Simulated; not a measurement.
# GaH5OSe: a reaction over two bond lengths

How does the energy of the system GaH₃O + H₂Se change over two coordinates at once? A grid of runs gives the map.

Method: RKS PBE-D4/def2-SVP; program: unnamed code.

## Step 1: Reference run: GaH5OSe, relaxed

Contents of input.yaml:

```yaml
crystal:
  periodic: [false, false, false]
  atoms:
    - { symbol: Ga, position_ang: [-0.693325, -0.906922, 0.200896] }
    - { symbol: O, position_ang: [-0.719139, 1.126156, -0.626378] }
    - { symbol: H, position_ang: [-0.892124, -1.879356, -1.013082] }
    - { symbol: H, position_ang: [-1.291799, -0.768535, 1.637924] }
    - { symbol: H, position_ang: [0.53227, 1.0102, -0.434808] }
    - { symbol: Se, position_ang: [2.022163, -0.122807, 0.246746] }
    - { symbol: H, position_ang: [-0.779994, 1.063266, -1.602156] }
    - { symbol: H, position_ang: [1.821948, 0.477999, 1.590957] }
basis:
  gaussian: { orbitals: def2-SVP }
hamiltonian:
  xc: pbe
  dispersion: d4
output:
  forces: true
relax:
  f_tol: 0.02
  max_steps: 120
  constraints:
    - { distance: [0, 5] }
    - { distance: [1, 4] }
    - { distance: [0, 1] }
    - { distance: [4, 5] }
  escape_saddle: false
```

Started as:

```bash
$ dft run input.yaml --threads 1 --pin off --max-ram 2560MiB --backend cpu --events-out ev --progress --plain --runs-dir out
```

The program printed (excerpt; [...] marks lines left out):

```text
Warning: RAYON_NUM_THREADS=1 ignored (pool sized by the plan → 1); use --threads N
[...]
Functional definition: PBE
[...]
1134 factors; their error is unknown
[...]
mean field -119820.02887154 eV, -4403.3048440965 hartree, gradient 3.7e-5 eV, S^2 0.000000; 0 other end points of the search recorded, 0 dependent functions left out
[...]
reference -119820.02890906 eV, -4403.3048454752 hartree; 39, 39 occupied and 64, 64 virtual orbitals, 1134 factors
relax step   1: F+E_penalty+E_count = -119820.18821819 eV  Δ(F+E_penalty+E_count) = +0.000e0 eV  max|allowed force component| = 1.995e-2 eV/Å  Δτ_max = 0.0000 Å  (27 SCF iters, accepted)
  distance Ga 0 - Se 5 held at 2.826803 Å   reaction = +1.0910e0 eV/Å
  distance O 1 - H 4 held at 1.271286 Å   reaction = +2.1113e0 eV/Å
  distance Ga 0 - O 1 held at 2.195098 Å   reaction = +8.9033e-1 eV/Å
  distance H 4 - Se 5 held at 1.991984 Å   reaction = +3.7693e-1 eV/Å
Total energy: -119820.18825571 eV, -4403.3107013566 hartree
Atom 0 at    -0.693325    -0.906922     0.200896 Å, force     1.033510     1.127504    -0.315467 eV/Å
Atom 1 at    -0.719139     1.126156    -0.626378 Å, force     2.088660    -1.012551     0.666688 eV/Å
Atom 2 at    -0.892124    -1.879356    -1.013082 Å, force     0.001486    -0.002004    -0.000808 eV/Å
Atom 3 at    -1.291799    -0.768535     1.637924 Å, force     0.003199    -0.002207     0.001201 eV/Å
Atom 4 at     0.532270     1.010200    -0.434808 Å, force    -1.793625    -0.016283    -0.193994 eV/Å
Atom 5 at     2.022163    -0.122807     0.246746 Å, force    -1.334283    -0.086907    -0.142988 eV/Å
Atom 6 at    -0.779994     1.063266    -1.602156 Å, force    -0.004980    -0.002387    -0.019952 eV/Å
Atom 7 at     1.821948     0.477999     1.590957 Å, force     0.006033    -0.005166     0.005320 eV/Å
Dipole moment:    -0.238214     0.018063    -0.214686 e Å
```

Wall time 3.3 s (1 thread of Arm Neoverse V1, shared host); peak memory 0.14 GiB.

## Step 2: The grid

First coordinate, distance Ga1–Se6 (bond that forms): 13 values from 2.178 to 3.978 Å. Second coordinate, distance H5–Se6 (bond that breaks): 13 values from 1.359 to 2.559 Å.

Relaxed at each point: all other coordinates. Energies count from a guessed transition structure relaxed with its forming and breaking bonds held. Points are written as (first, second).

Of the runs on the grid, 3 are shown in the steps below; the others differ only in the two coordinates.

## Step 3: Point (3.978 Å, 1.487 Å)

Contents of input.yaml:

```yaml
crystal:
  periodic: [false, false, false]
  atoms:
    - { symbol: Ga, position_ang: [-1.294986, -0.812254, -0.028074] }
    - { symbol: O, position_ang: [-0.929665, 0.872437, -0.635798] }
    - { symbol: H, position_ang: [-1.324287, -1.960129, -1.106127] }
    - { symbol: H, position_ang: [-1.328891, -0.843985, 1.537509] }
    - { symbol: H, position_ang: [1.211845, 0.895455, -0.16283] }
    - { symbol: Se, position_ang: [2.502579, 0.324373, 0.305187] }
    - { symbol: H, position_ang: [-0.907131, 0.934153, -1.609208] }
    - { symbol: H, position_ang: [2.070538, 0.58995, 1.699437] }
basis:
  gaussian: { orbitals: def2-SVP }
hamiltonian:
  xc: pbe
  dispersion: d4
output:
  forces: true
relax:
  f_tol: 0.02
  max_steps: 50
  escape_saddle: false
  constraints: [{ distance: [0, 5] }, { distance: [4, 5] }]
scf:
  lower_state_search: "off"
```

Started as:

```bash
$ dft run input.yaml --threads 1 --pin off --max-ram 2560MiB --backend cpu --events-out ev --progress --plain --runs-dir out
```

The program printed:

```text
Warning: RAYON_NUM_THREADS=1 ignored (pool sized by the plan → 1); use --threads N
The last accepted step is kept in <dir> (removed where the run ends without a failure and the disk answers)
Engine: dft, aarch64-unknown-linux-gnu
Functional definition: PBE
  parameter kappa = 0.804
  parameter beta = 0.06672455060314922
  exchange = pbe_x(kappa = kappa, mu = beta*pi^2/3)
  correlation = pbe_c(beta = beta)
these checks for a lower state are left out or cut short: stability, starts, cluster_reference, orbital_swaps, neighbouring_geometries, increment
1134 factors; their error is unknown
mean field evaluation 1: about -119812.6820 eV, gradient 6.5e1 eV
mean field evaluation 2: about -119728.0564 eV, gradient 1.8e2 eV
mean field evaluation 4: about -119819.6069 eV, gradient 1.6e1 eV
mean field evaluation 8: about -119819.9261 eV, gradient 2.6e-1 eV
mean field evaluation 16: about -119819.8048 eV, gradient 9.8e-5 eV
mean field -119819.80483213 eV, -4403.2966107999 hartree, gradient 7.8e-6 eV, S^2 0.000000; 0 other end points of the search recorded, 0 dependent functions left out
the calculation of the forces begins
reference -119819.80487199 eV, -4403.2966122647 hartree; 39, 39 occupied and 64, 64 virtual orbitals, 1134 factors
relax step   1: F+E_penalty+E_count = -119819.94070461 eV  Δ(F+E_penalty+E_count) = +0.000e0 eV  max|allowed force component| = 1.684e-1 eV/Å  Δτ_max = 0.0000 Å  (16 SCF iters, accepted)
  distance Ga 0 - Se 5 held at 3.978000 Å   reaction = +3.8644e-1 eV/Å
  distance H 4 - Se 5 held at 1.487000 Å   reaction = -2.3857e-1 eV/Å
these checks for a lower state are left out or cut short: stability, starts, cluster_reference, orbital_swaps, neighbouring_geometries, increment
1134 factors; their error is unknown
mean field -119819.82087446 eV, -4403.2972003448 hartree, gradient 6.5e-7 eV, S^2 0.000000; 0 other end points of the search recorded, 0 dependent functions left out
the calculation of the forces begins
reference -119819.82091463 eV, -4403.2972018209 hartree; 39, 39 occupied and 64, 64 virtual orbitals, 1134 factors
relax step   2: F+E_penalty+E_count = -119819.95456018 eV  Δ(F+E_penalty+E_count) = -1.386e-2 eV  max|allowed force component| = 1.175e-1 eV/Å  Δτ_max = 0.0826 Å  (18 SCF iters, accepted)
  distance Ga 0 - Se 5 held at 3.978000 Å   reaction = +7.0822e-2 eV/Å
  distance H 4 - Se 5 held at 1.487000 Å   reaction = -1.4319e-1 eV/Å
these checks for a lower state are left out or cut short: stability, starts, cluster_reference, orbital_swaps, neighbouring_geometries, increment
1134 factors; their error is unknown
mean field evaluation 32: about -119819.8270 eV, gradient 1.7e-6 eV
mean field -119819.82702391 eV, -4403.2974263328 hartree, gradient 1.7e-6 eV, S^2 0.000000; 0 other end points of the search recorded, 0 dependent functions left out
the calculation of the forces begins
reference -119819.82706399 eV, -4403.2974278060 hartree; 39, 39 occupied and 64, 64 virtual orbitals, 1134 factors
relax step   3: F+E_penalty+E_count = -119819.96173432 eV  Δ(F+E_penalty+E_count) = -7.174e-3 eV  max|allowed force component| = 5.986e-2 eV/Å  Δτ_max = 0.0422 Å  (19 SCF iters, accepted)
  distance Ga 0 - Se 5 held at 3.978000 Å   reaction = +1.6924e-1 eV/Å
  distance H 4 - Se 5 held at 1.487000 Å   reaction = -1.7939e-1 eV/Å
these checks for a lower state are left out or cut short: stability, starts, cluster_reference, orbital_swaps, neighbouring_geometries, increment
1134 factors; their error is unknown
mean field -119819.82743358 eV, -4403.2974413881 hartree, gradient 2.6e-6 eV, S^2 0.000000; 0 other end points of the search recorded, 0 dependent functions left out
the calculation of the forces begins
reference -119819.82747363 eV, -4403.2974428596 hartree; 39, 39 occupied and 64, 64 virtual orbitals, 1134 factors
relax step   4: F+E_penalty+E_count = -119819.96257926 eV  Δ(F+E_penalty+E_count) = -8.449e-4 eV  max|allowed force component| = 3.698e-2 eV/Å  Δτ_max = 0.0341 Å  (19 SCF iters, accepted)
  distance Ga 0 - Se 5 held at 3.978000 Å   reaction = +1.6621e-1 eV/Å
  distance H 4 - Se 5 held at 1.487000 Å   reaction = -1.8715e-1 eV/Å
these checks for a lower state are left out or cut short: stability, starts, cluster_reference, orbital_swaps, neighbouring_geometries, increment
1134 factors; their error is unknown
mean field -119819.82786859 eV, -4403.2974573742 hartree, gradient 2.9e-6 eV, S^2 0.000000; 0 other end points of the search recorded, 0 dependent functions left out
the calculation of the forces begins
reference -119819.82790858 eV, -4403.2974588441 hartree; 39, 39 occupied and 64, 64 virtual orbitals, 1134 factors
relax step   5: F+E_penalty+E_count = -119819.96331385 eV  Δ(F+E_penalty+E_count) = -7.346e-4 eV  max|allowed force component| = 2.243e-2 eV/Å  Δτ_max = 0.0213 Å  (19 SCF iters, accepted)
  distance Ga 0 - Se 5 held at 3.978000 Å   reaction = +1.4609e-1 eV/Å
  distance H 4 - Se 5 held at 1.487000 Å   reaction = -1.9114e-1 eV/Å
these checks for a lower state are left out or cut short: stability, starts, cluster_reference, orbital_swaps, neighbouring_geometries, increment
1134 factors; their error is unknown
mean field -119819.82822620 eV, -4403.2974705164 hartree, gradient 2.8e-6 eV, S^2 0.000000; 0 other end points of the search recorded, 0 dependent functions left out
the calculation of the forces begins
reference -119819.82826616 eV, -4403.2974719846 hartree; 39, 39 occupied and 64, 64 virtual orbitals, 1134 factors
relax step   6: F+E_penalty+E_count = -119819.96385634 eV  Δ(F+E_penalty+E_count) = -5.425e-4 eV  max|allowed force component| = 2.430e-2 eV/Å  Δτ_max = 0.0232 Å  (19 SCF iters, accepted)
  distance Ga 0 - Se 5 held at 3.978000 Å   reaction = +1.2179e-1 eV/Å
  distance H 4 - Se 5 held at 1.487000 Å   reaction = -2.0023e-1 eV/Å
these checks for a lower state are left out or cut short: stability, starts, cluster_reference, orbital_swaps, neighbouring_geometries, increment
1134 factors; their error is unknown
mean field -119819.82869739 eV, -4403.2974878323 hartree, gradient 3.0e-6 eV, S^2 0.000000; 0 other end points of the search recorded, 0 dependent functions left out
the calculation of the forces begins
reference -119819.82873733 eV, -4403.2974892999 hartree; 39, 39 occupied and 64, 64 virtual orbitals, 1134 factors
relax step   7: F+E_penalty+E_count = -119819.96398587 eV  Δ(F+E_penalty+E_count) = -1.295e-4 eV  max|allowed force component| = 2.364e-2 eV/Å  Δτ_max = 0.0714 Å  (18 SCF iters, accepted)
  distance Ga 0 - Se 5 held at 3.978000 Å   reaction = +1.2793e-1 eV/Å
  distance H 4 - Se 5 held at 1.487000 Å   reaction = -1.9918e-1 eV/Å
these checks for a lower state are left out or cut short: stability, starts, cluster_reference, orbital_swaps, neighbouring_geometries, increment
1134 factors; their error is unknown
mean field evaluation 64: about -119819.8247 eV, gradient 7.7e-2 eV
mean field -119819.82472974 eV, -4403.2973420236 hartree, gradient 2.2e-6 eV, S^2 0.000000; 0 other end points of the search recorded, 0 dependent functions left out
the calculation of the forces begins
reference -119819.82476970 eV, -4403.2973434922 hartree; 39, 39 occupied and 64, 64 virtual orbitals, 1134 factors
relax step   8: F+E_penalty+E_count = -119819.95996909 eV  Δ(F+E_penalty+E_count) = +4.017e-3 eV  max|allowed force component| = 5.669e-1 eV/Å  Δτ_max = 0.0196 Å  (19 SCF iters, rejected (line search))
  distance Ga 0 - Se 5 held at 3.978000 Å   reaction = +9.7473e-2 eV/Å
  distance H 4 - Se 5 held at 1.487000 Å   reaction = -1.9816e-1 eV/Å
these checks for a lower state are left out or cut short: stability, starts, cluster_reference, orbital_swaps, neighbouring_geometries, increment
1134 factors; their error is unknown
mean field -119819.82878318 eV, -4403.2974909850 hartree, gradient 2.3e-6 eV, S^2 0.000000; 0 other end points of the search recorded, 0 dependent functions left out
the calculation of the forces begins
reference -119819.82882310 eV, -4403.2974924521 hartree; 39, 39 occupied and 64, 64 virtual orbitals, 1134 factors
relax step   9: F+E_penalty+E_count = -119819.96420128 eV  Δ(F+E_penalty+E_count) = -2.154e-4 eV  max|allowed force component| = 8.966e-3 eV/Å  Δτ_max = 0.0094 Å  (20 SCF iters, accepted)
  distance Ga 0 - Se 5 held at 3.978000 Å   reaction = +1.2260e-1 eV/Å
  distance H 4 - Se 5 held at 1.487000 Å   reaction = -2.0707e-1 eV/Å
these checks for a lower state are left out or cut short: stability, starts, cluster_reference, orbital_swaps, neighbouring_geometries, increment
1134 factors; their error is unknown
mean field -119819.82865896 eV, -4403.2974864200 hartree, gradient 2.3e-6 eV, S^2 0.000000; 0 other end points of the search recorded, 0 dependent functions left out
the calculation of the forces begins
reference -119819.82869888 eV, -4403.2974878868 hartree; 39, 39 occupied and 64, 64 virtual orbitals, 1134 factors
relax step  10: F+E_penalty+E_count = -119819.96425358 eV  Δ(F+E_penalty+E_count) = -5.230e-5 eV  max|allowed force component| = 1.166e-2 eV/Å  Δτ_max = 0.0209 Å  (19 SCF iters, accepted)
  distance Ga 0 - Se 5 held at 3.978000 Å   reaction = +1.1846e-1 eV/Å
  distance H 4 - Se 5 held at 1.487000 Å   reaction = -2.0890e-1 eV/Å
Total energy: -119819.96429350 eV, -4403.3024708972 hartree
Atom 0 at    -1.263366    -0.840718    -0.038274 Å, force     0.106519     0.030359     0.011169 eV/Å
Atom 1 at    -0.878936     0.844548    -0.625398 Å, force     0.004704     0.002684     0.000725 eV/Å
Atom 2 at    -1.477096    -1.948844    -1.137195 Å, force     0.002518     0.000877     0.002035 eV/Å
Atom 3 at    -1.384247    -0.901972     1.521758 Å, force     0.004661     0.000277    -0.000618 eV/Å
Atom 4 at     1.194062     0.891563    -0.147618 Å, force    -0.186940     0.075037    -0.069750 eV/Å
Atom 5 at     2.509793     0.370528     0.309047 Å, force     0.063730    -0.109063     0.065469 eV/Å
Atom 6 at    -0.855240     0.905874    -1.598755 Å, force    -0.000433     0.002555    -0.003163 eV/Å
Atom 7 at     2.155031     0.679022     1.716531 Å, force     0.005241    -0.002726    -0.005867 eV/Å
Dipole moment:    -0.247901    -0.097967    -0.162865 e Å
Checks for a lower state left out: stability, starts, cluster_reference, orbital_swaps, neighbouring_geometries, increment
```

It took 25 s on 1 thread of Arm Neoverse V1, shared host; peak memory 0.13 GiB.

Relaxation path: (the energy doesn't fall at every step)

```csv
step,energy from step 1 (eV),largest force component (eV/Å)
1,0.0000,0.1684
2,-0.0139,0.1175
3,-0.0210,0.0599
4,-0.0219,0.0370
5,-0.0226,0.0224
6,-0.0232,0.0243
7,-0.0233,0.0236
8,-0.0193,0.5669
9,-0.0235,0.0090
10,-0.0235,0.0117
```

Close pairs (by a distance rule), those that changed most:

```csv
bond,before (Å),after (Å),change (Å)
Ga1–O2,1.828,1.826,-0.002
Ga1–H4,1.566,1.566,-0.000
Se6–H8,1.484,1.484,+0.000
Ga1–H3,1.575,1.575,+0.000
O2–H7,0.976,0.976,-0.000
H5–Se6,1.487,1.487,+0.000
```

Energy on the map's scale: 0.22 eV.

## Step 4: Grid point (2.370 Å, 2.559 Å)

Contents of input.yaml:

```yaml
crystal:
  periodic: [false, false, false]
  atoms:
    - { symbol: Ga, position_ang: [-0.407197, -0.85235, 0.264893] }
    - { symbol: O, position_ang: [-0.690389, 1.114873, -0.664661] }
    - { symbol: H, position_ang: [-0.773354, -1.777734, -0.961314] }
    - { symbol: H, position_ang: [-1.230484, -0.70091, 1.593564] }
    - { symbol: H, position_ang: [0.258056, 1.27245, -0.640783] }
    - { symbol: Se, position_ang: [1.916582, -0.397261, 0.364125] }
    - { symbol: H, position_ang: [-0.883069, 1.028894, -1.620249] }
    - { symbol: H, position_ang: [1.809857, 0.312038, 1.664527] }
basis:
  gaussian: { orbitals: def2-SVP }
hamiltonian:
  xc: pbe
  dispersion: d4
output:
  forces: true
relax:
  f_tol: 0.02
  max_steps: 50
  escape_saddle: false
  constraints: [{ distance: [0, 5] }, { distance: [4, 5] }]
scf:
  lower_state_search: "off"
```

Started as:

```bash
$ dft run input.yaml --threads 1 --pin off --max-ram 2560MiB --backend cpu --events-out ev --progress --plain --runs-dir out
```

The program printed (excerpt; [...] marks lines left out):

```text
Warning: RAYON_NUM_THREADS=1 ignored (pool sized by the plan → 1); use --threads N
[...]
Functional definition: PBE
[...]
1134 factors; their error is unknown
[...]
mean field -119820.76356972 eV, -4403.3318437565 hartree, gradient 2.5e-6 eV, S^2 0.000000; 0 other end points of the search recorded, 0 dependent functions left out
[...]
reference -119820.76360613 eV, -4403.3318450948 hartree; 39, 39 occupied and 64, 64 virtual orbitals, 1134 factors
relax step   1: F+E_penalty+E_count = -119820.92472557 eV  Δ(F+E_penalty+E_count) = +0.000e0 eV  max|allowed force component| = 1.400e0 eV/Å  Δτ_max = 0.0000 Å  (16 SCF iters, accepted)
[...]
relax step   4: F+E_penalty+E_count = -119820.95124280 eV  Δ(F+E_penalty+E_count) = -2.420e-4 eV  max|allowed force component| = 4.164e-2 eV/Å  Δτ_max = 0.0163 Å  (20 SCF iters, accepted)
[...]
  distance H 4 - Se 5 held at 2.559000 Å   reaction = -1.7791e-2 eV/Å
Total energy: -119820.95139371 eV, -4403.3387461608 hartree
Atom 0 at    -0.405717    -0.849914     0.267172 Å, force    -0.433013    -0.087388    -0.015424 eV/Å
Atom 1 at    -0.707525     1.116893    -0.677195 Å, force     0.011797     0.001739    -0.003673 eV/Å
Atom 2 at    -0.762767    -1.769767    -0.966516 Å, force    -0.000742     0.000448     0.000835 eV/Å
Atom 3 at    -1.230515    -0.686401     1.593924 Å, force    -0.000382     0.000957    -0.000352 eV/Å
Atom 4 at     0.271275     1.289838    -0.649172 Å, force    -0.023318     0.008047    -0.006329 eV/Å
Atom 5 at     1.916355    -0.386326     0.367032 Å, force     0.446077     0.081296     0.023058 eV/Å
Atom 6 at    -0.911398     1.008363    -1.628058 Å, force     0.000850     0.000174     0.001027 eV/Å
Atom 7 at     1.830294     0.277314     1.692915 Å, force    -0.001269    -0.005272     0.000858 eV/Å
Dipole moment:    -0.148894     0.400593    -0.371520 e Å
Checks for a lower state left out: stability, starts, cluster_reference, orbital_swaps, neighbouring_geometries, increment
```

It took 13 s on 1 thread of Arm Neoverse V1, shared host; peak memory 0.13 GiB.

That is −0.76 eV from the zero.

[end of part 1 of 2]
